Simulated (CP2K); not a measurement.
# InSiH4Cl (SMILES [SiH3][InH][Cl]): PM6, part 2 of 2

CP2K 2026.2. Earlier steps stand in the parts before.

## (3) The distorted shape

Contents of molecule.xyz:

```xyz
7

Si    -1.167602     0.575115    -0.388803
In     1.048498    -0.547115     0.378537
Cl     0.958278    -2.392495     1.788767
H     -2.177602    -0.492305    -0.477903
H     -1.031042     1.230395    -1.696403
H     -1.596022     1.571955     0.606627
H      2.936010    -0.157860    -0.002820
```

Contents of run.inp:

```
&GLOBAL
   PROJECT_NAME run
   RUN_TYPE ENERGY
   PRINT_LEVEL MEDIUM
&END GLOBAL
&FORCE_EVAL
   METHOD QS
   &DFT
      # Quickstep
      &QS
         METHOD PM6
         EPS_DEFAULT 1.0E-10
         &SE
            &COULOMB
               CUTOFF [angstrom] 50
               RC_RANGE [angstrom] 0
            &END COULOMB
            &EXCHANGE
               CUTOFF [angstrom] 50
               RC_RANGE [angstrom] 0
            &END EXCHANGE
         &END SE
      &END QS
      # cluster boundary conditions
      &POISSON
         PERIODIC NONE
         POISSON_SOLVER ANALYTIC
      &END POISSON
      &SCF
         SCF_GUESS ATOMIC
         EPS_SCF 1.0E-06
         MAX_SCF 50
         &OT
            MINIMIZER DIIS
            PRECONDITIONER FULL_ALL
         &END OT
         &OUTER_SCF
            EPS_SCF 1.0E-06
            MAX_SCF 10
         &END OUTER_SCF
      &END SCF
      &PRINT
         &MOMENTS
            PERIODIC F
            REFERENCE COM
            MAX_MOMENT 1
         &END MOMENTS
         &MO_CUBES
            NLUMO 3
            NHOMO -1
            WRITE_CUBE F
         &END MO_CUBES
         &HIRSHFELD OFF
         &END HIRSHFELD
      &END PRINT
   &END DFT
   # atoms, cell and kinds
   &SUBSYS
      # vacuum box
      &CELL
         ABC 13.1 12 11.5
         PERIODIC NONE
      &END CELL
      &TOPOLOGY
         COORD_FILE_NAME molecule.xyz
         COORD_FILE_FORMAT XYZ
         &CENTER_COORDINATES
         &END CENTER_COORDINATES
      &END TOPOLOGY
   &END SUBSYS
&END FORCE_EVAL
```

Launch:

```bash
$ OMP_NUM_THREADS=1 cp2k.psmp run.inp > run.out
```

Standard output:

```text
CP2K| version string:                                       CP2K version 2026.2
 CP2K| Input file name                                                   run.inp

 GLOBAL| Basis set file name                                           BASIS_SET
 GLOBAL| Potential file name                                           POTENTIAL
 GLOBAL| Coordinate file name                                       molecule.xyz
 GLOBAL| Method name                                                        CP2K
 GLOBAL| Project name                                                        run
 GLOBAL| Run type                                                         ENERGY
 GLOBAL| FFT library                                                       FFTW3
 GLOBAL| Diagonalization library                                       ScaLAPACK
 GLOBAL| Global print level                                               MEDIUM
 GLOBAL| Total number of message passing processes                             1
 GLOBAL| Number of threads for this process                                    1
 GLOBAL| CPU model name                                                  UNKNOWN

 CELL| Volume [angstrom^3]:                                          1807.800000
 CELL| Vector a [angstrom]:      13.100     0.000     0.000   |a| =    13.100000
 CELL| Vector b [angstrom]:       0.000    12.000     0.000   |b| =    12.000000
 CELL| Vector c [angstrom]:       0.000     0.000    11.500   |c| =    11.500000
 CELL| Angle (b,c), alpha [degree]:                                    90.000000
 CELL| Angle (a,c), beta  [degree]:                                    90.000000
 CELL| Angle (a,b), gamma [degree]:                                    90.000000
 CELL| Numerically orthorhombic:                                             YES
 CELL| Periodicity                                                          NONE

 GENERATE|  Preliminary Number of Bonds generated:                             0
 GENERATE|  Achieved consistency in connectivity generation.

                                   2008 - 2015

 SEMIEMPIRICAL|                             Coulomb Integral cutoff/taper values
 SEMIEMPIRICAL| Cutoff [a.u.]                                             94.486
 SEMIEMPIRICAL| Taper  [a.u.]                                             94.486
 SEMIEMPIRICAL| Range  [a.u.]                                              0.000

 SEMIEMPIRICAL|                            Exchange Integral cutoff/taper values
 SEMIEMPIRICAL| Cutoff [a.u.]                                             94.486
 SEMIEMPIRICAL| Taper  [a.u.]                                             94.486
 SEMIEMPIRICAL| Range  [a.u.]                                              0.000

 ATOMIC KIND INFORMATION

  1. Atomic kind: Si                                    Number of atoms:       1

     Orbital Basis Set                                            Silicon_STO-6G

       Number of orbital shell sets:                                           3
       Number of orbital shells:                                               3
       Number of primitive Cartesian functions:                               18
       Number of Cartesian basis functions:                                   10
       Number of spherical basis functions:                                    9
       Norm type:                                                              2

     AE Potential information for                                        Silicon
       Gaussian exponent of the core charge distribution:               1.623245
       Electronic configuration (s p d ...):                       2   2   0   0

  2. Atomic kind: In                                    Number of atoms:       1

     Orbital Basis Set                                             Indium_STO-6G

       Number of orbital shell sets:                                           2
       Number of orbital shells:                                               2
       Number of primitive Cartesian functions:                               12
       Number of Cartesian basis functions:                                    4
       Number of spherical basis functions:                                    4
       Norm type:                                                              2

     AE Potential information for                                         Indium
       Gaussian exponent of the core charge distribution:               0.964506
       Electronic configuration (s p d ...):                       2   1   0   0

  3. Atomic kind: Cl                                    Number of atoms:       1

     Orbital Basis Set                                           Chlorine_STO-6G

       Number of orbital shell sets:                                           3
       Number of orbital shells:                                               3
       Number of primitive Cartesian functions:                               18
       Number of Cartesian basis functions:                                   10
       Number of spherical basis functions:                                    9
       Norm type:                                                              2

     AE Potential information for                                       Chlorine
       Gaussian exponent of the core charge distribution:               2.040608
       Electronic configuration (s p d ...):                       2   5   0   0

  4. Atomic kind: H                                     Number of atoms:       4

     Orbital Basis Set                                           Hydrogen_STO-6G

       Number of orbital shell sets:                                           1
       Number of orbital shells:                                               1
       Number of primitive Cartesian functions:                                6
       Number of Cartesian basis functions:                                    1
       Number of spherical basis functions:                                    1
       Norm type:                                                              2

     AE Potential information for                                       Hydrogen
       Gaussian exponent of the core charge distribution:              12.500000
       Electronic configuration (s p d ...):                       1   0   0   0

 MOLECULE KIND INFORMATION

 All atoms are their own molecule, skipping detailed information

 TOTAL NUMBERS AND MAXIMUM NUMBERS

  Total number of            - Atomic kinds:                                   4
                             - Atoms:                                          7
                             - Shell sets:                                    12
                             - Shells:                                        12
                             - Primitive Cartesian functions:                 72
                             - Cartesian basis functions:                     28
                             - Spherical basis functions:                     26

  Maximum angular momentum of the orbital basis functions:                     2

 MODULE QUICKSTEP: ATOMIC COORDINATES IN ANGSTROM

   Atom Kind Element         X             Y             Z       Z(eff)     Mass
      1    1 Si   14      5.003194      6.985385      5.315015   4.0000  28.0855
      2    2 In   49      7.219294      5.863155      6.082355   3.0000 114.8180
      3    3 Cl   17      7.129074      4.017775      7.492585   7.0000  35.4530
      4    4 H     1      3.993194      5.917965      5.225915   1.0000   1.0079
      5    4 H     1      5.139754      7.640665      4.007415   1.0000   1.0079
      6    4 H     1      4.574774      7.982225      6.310445   1.0000   1.0079
      7    4 H     1      9.106806      6.252410      5.700998   1.0000   1.0079

 SCF PARAMETERS         Density guess:                                    ATOMIC
                        --------------------------------------------------------
                        max_scf:                                              50
                        max_scf_history:                                       0
                        max_diis:                                              4
                        --------------------------------------------------------
                        eps_scf:                                        1.00E-06
                        eps_scf_history:                                0.00E+00
                        eps_diis:                                       0.00E+00
                        eps_eigval:                                     1.00E-05
                        --------------------------------------------------------
                        level_shift [a.u.]:                             0.000000
                        --------------------------------------------------------
                        Outer loop SCF in use
                        No variables optimised in outer loop
                        eps_scf                                         1.00E-06
                        max_scf                                               10
                        No outer loop optimization
                        step_size                                       5.00E-01

 PW_GRID| Information for grid number                                          1
 PW_GRID| Cutoff [a.u.]                                                      1.0
 PW_GRID| spherical cutoff:                                                   NO
 PW_GRID|   Bounds   1             -6       5                Points:          12
 PW_GRID|   Bounds   2             -6       5                Points:          12
 PW_GRID|   Bounds   3             -4       4                Points:           9
 PW_GRID| Volume element (a.u.^3)   9.413         Volume (a.u.^3)     12199.6393
 PW_GRID| Grid span                                                    FULLSPACE

 POISSON| Solver                                                        ANALYTIC
 POISSON| Periodicity                                                       NONE

 Extrapolation method: initial_guess

 Number of electrons:                                                         18
 Number of occupied orbitals:                                                  9
 Number of molecular orbitals:                                                 9

 Number of orbital functions:                                                 26
 Number of independent orbital functions:                                     26

 SCF WAVEFUNCTION OPTIMIZATION

  ----------------------------------- OT ---------------------------------------
  Minimizer      : DIIS                : direct inversion
                                         in the iterative subspace
                                         using   7 DIIS vectors
                                         safer DIIS on
  Preconditioner : FULL_ALL            : diagonalization, state selective
  Precond_solver : DEFAULT
  stepsize       :    0.15000000                  energy_gap     :    0.08000000
  eps_taylor     :   0.10000E-15                  max_taylor     :             4
  ----------------------------------- OT ---------------------------------------

  Step     Update method      Time    Convergence         Total energy    Change
  ------------------------------------------------------------------------------
     1 OT DIIS     0.15E+00    0.0     0.24811361       -13.6460852881 -1.36E+01
     2 OT DIIS     0.15E+00    0.0     0.18493056       -14.6338222285 -9.88E-01
     3 OT DIIS     0.15E+00    0.0     0.15647199       -15.1647637585 -5.31E-01
     4 OT DIIS     0.15E+00    0.0     0.15151975       -15.3784976101 -2.14E-01
     5 OT SD       0.15E+00    0.0     0.15853399       -15.5947322555 -2.16E-01
     6 OT DIIS     0.15E+00    0.0     0.14380293       -15.7737663525 -1.79E-01
     7 OT SD       0.15E+00    0.0     0.10175877       -15.8548345757 -8.11E-02
     8 OT DIIS     0.15E+00    0.0     0.12148387       -15.8707873421 -1.60E-02
     9 OT DIIS     0.15E+00    0.0     0.10325836       -15.8930480794 -2.23E-02
    10 OT DIIS     0.15E+00    0.0     0.11228854       -15.8969355404 -3.89E-03
[... 36 lines of this table left out ...]
    47 OT DIIS     0.15E+00    0.0     0.00008044       -16.0522866752 -5.63E-07
    48 OT DIIS     0.15E+00    0.0     0.00004690       -16.0522868888 -2.14E-07
    49 OT DIIS     0.15E+00    0.0     0.00004350       -16.0522869668 -7.80E-08
    50 OT DIIS     0.15E+00    0.0     0.00004075       -16.0522870239 -5.71E-08

  Leaving inner SCF loop after reaching    50 steps.

  Core-core repulsion energy [eV]:                            515.80161368495089
  Core Hamiltonian energy [eV]:                              -664.48293748470667
  Two-electron integral energy [eV]:                         -576.24724036893247
  Electronic energy [eV]:                                    -952.60655766917296

  Total energy [eV]:                                         -436.80494398422206

  Atomic reference energy [eV]:                               436.44183403530991
  Heat of formation [kcal/mol]:                                -8.37351500855883

  outer SCF iter =    1 RMS gradient =   0.41E-04 energy =        -16.0522870239

  ----------------------------------- OT ---------------------------------------
  Minimizer      : DIIS                : direct inversion
                                         in the iterative subspace
                                         using   7 DIIS vectors
                                         safer DIIS on
  Preconditioner : FULL_ALL            : diagonalization, state selective
  Precond_solver : DEFAULT
  stepsize       :    0.15000000                  energy_gap     :    0.08000000
  eps_taylor     :   0.10000E-15                  max_taylor     :             4
  ----------------------------------- OT ---------------------------------------

  Step     Update method      Time    Convergence         Total energy    Change
  ------------------------------------------------------------------------------
     1 OT DIIS     0.15E+00    0.0     0.00004553       -16.0522870261 -2.15E-09
     2 OT DIIS     0.15E+00    0.0     0.00002936       -16.0522870856 -5.95E-08
     3 OT DIIS     0.15E+00    0.0     0.00001005       -16.0522871305 -4.49E-08
     4 OT DIIS     0.15E+00    0.0     0.00000319       -16.0522871389 -8.35E-09
     5 OT DIIS     0.15E+00    0.0     0.00000074       -16.0522871396 -7.76E-10

  *** SCF run converged in     5 steps ***

  Core-core repulsion energy [eV]:                            515.80161368495089
  Core Hamiltonian energy [eV]:                              -664.47923817327705
  Two-electron integral energy [eV]:                         -576.25464528794032
  Electronic energy [eV]:                                    -952.60656081724733

  Total energy [eV]:                                         -436.80494713229632

  Atomic reference energy [eV]:                               436.44183403530991
  Heat of formation [kcal/mol]:                                -8.37358760488168

  outer SCF iter =    2 RMS gradient =   0.74E-06 energy =        -16.0522871396
  outer SCF loop converged in   2 iterations or   55 steps

 POPULATION ANALYSIS

  # Atom   Element   Kind        Atomic population                    Net charge
       1      Si        1                 3.832703                      0.167297
       2      In        2                 2.752549                      0.247451
       3      Cl        3                 7.455159                     -0.455159
       4      H         4                 1.008459                     -0.008459
       5      H         4                 1.013438                     -0.013438
       6      H         4                 1.011731                     -0.011731
       7      H         4                 0.925960                      0.074040
 # Total charge                          18.000000                      0.000000

 SE_DIPOLE| Dipole type                                             non-periodic
 SE_DIPOLE| Moment [a.u.]           0.05185113      -1.41605193       1.07277097
 SE_DIPOLE| Moment [Debye]          0.13179240      -3.59924466       2.72671156
 SE_DIPOLE| Derivative [a.u.]       0.00000000       0.00000000       0.00000000

 *** WARNING in qs_scf_post_se.F:140 :: Printing of MO cube files not ***
 *** implemented for Semi-Empirical method.                           ***

 ENERGY| Total FORCE_EVAL ( QS ) energy [hartree]            -16.052287139635965

 MEMORY| Estimated peak process memory [MiB]                                 139

 -------------------------------------------------------------------------------
 ----                             MULTIGRID INFO                            ----
 -------------------------------------------------------------------------------
 total grid count     :          2970              cutoff [a.u.]            1.00

 -------------------------------------------------------------------------------
 -                                                                             -
 -                                T I M I N G                                  -
 -                                                                             -
 -------------------------------------------------------------------------------
 SUBROUTINE                       CALLS  ASD         SELF TIME        TOTAL TIME
                                MAXIMUM       AVERAGE  MAXIMUM  AVERAGE  MAXIMUM
 CP2K                                 1  1.0    0.004    0.004    0.675    0.675
 qs_energies                          1  2.0    0.000    0.000    0.662    0.662
 scf_env_do_scf                       1  3.0    0.000    0.000    0.658    0.658
 scf_env_do_scf_inner_loop           55  4.0    0.004    0.004    0.643    0.643
 qs_scf_new_mos                      55  5.0    0.000    0.000    0.582    0.582
 qs_scf_loop_do_ot                   55  6.0    0.000    0.000    0.581    0.581
 ot_scf_mini                         55  7.0    0.001    0.001    0.555    0.555
 dbcsr_multiply_generic            1185 10.3    0.031    0.031    0.503    0.503
 ot_mini                             55  8.0    0.000    0.000    0.384    0.384
 qs_ot_get_derivative                55  9.0    0.000    0.000    0.297    0.297
 qs_ot_get_derivative_diag           49 10.0    0.001    0.001    0.215    0.215
 make_m2s                          2370 11.3    0.017    0.017    0.212    0.212
 multiply_cannon                   1185 11.3    0.083    0.083    0.140    0.140
 qs_ot_get_p                         57  7.9    0.000    0.000    0.123    0.123
 make_images                       2370 12.3    0.042    0.042    0.116    0.116
 -------------------------------------------------------------------------------

 -------------------------------------------------------------------------------
```

Wall time 1.1 s (1 thread of Arm Neoverse N1, shared host); peak memory 0.14 GiB.

## (4) What came out

What follows sums up all 2 parts.

At PM6:

| quantity | value |
| --- | --- |
| first shape: total energy | -16.05681 Eh |
| first shape: dipole moment | 4.48 D |
| first shape: heat of formation | -11.2 kcal/mol |
| distorted shape: total energy | -16.05229 Eh |
| distorted shape: dipole moment | 4.52 D |
| distorted shape: heat of formation | -8.4 kcal/mol |
| energy change with the In2–H7 bond stretched from 1.786 to 1.965 Å | 0.123 eV |

With the In2–H7 bond stretched from 1.786 to 1.965 Å the energy rises by 0.12 eV (2.8 kcal/mol). The first shape isn't relaxed at this level, so the change isn't measured from a minimum.
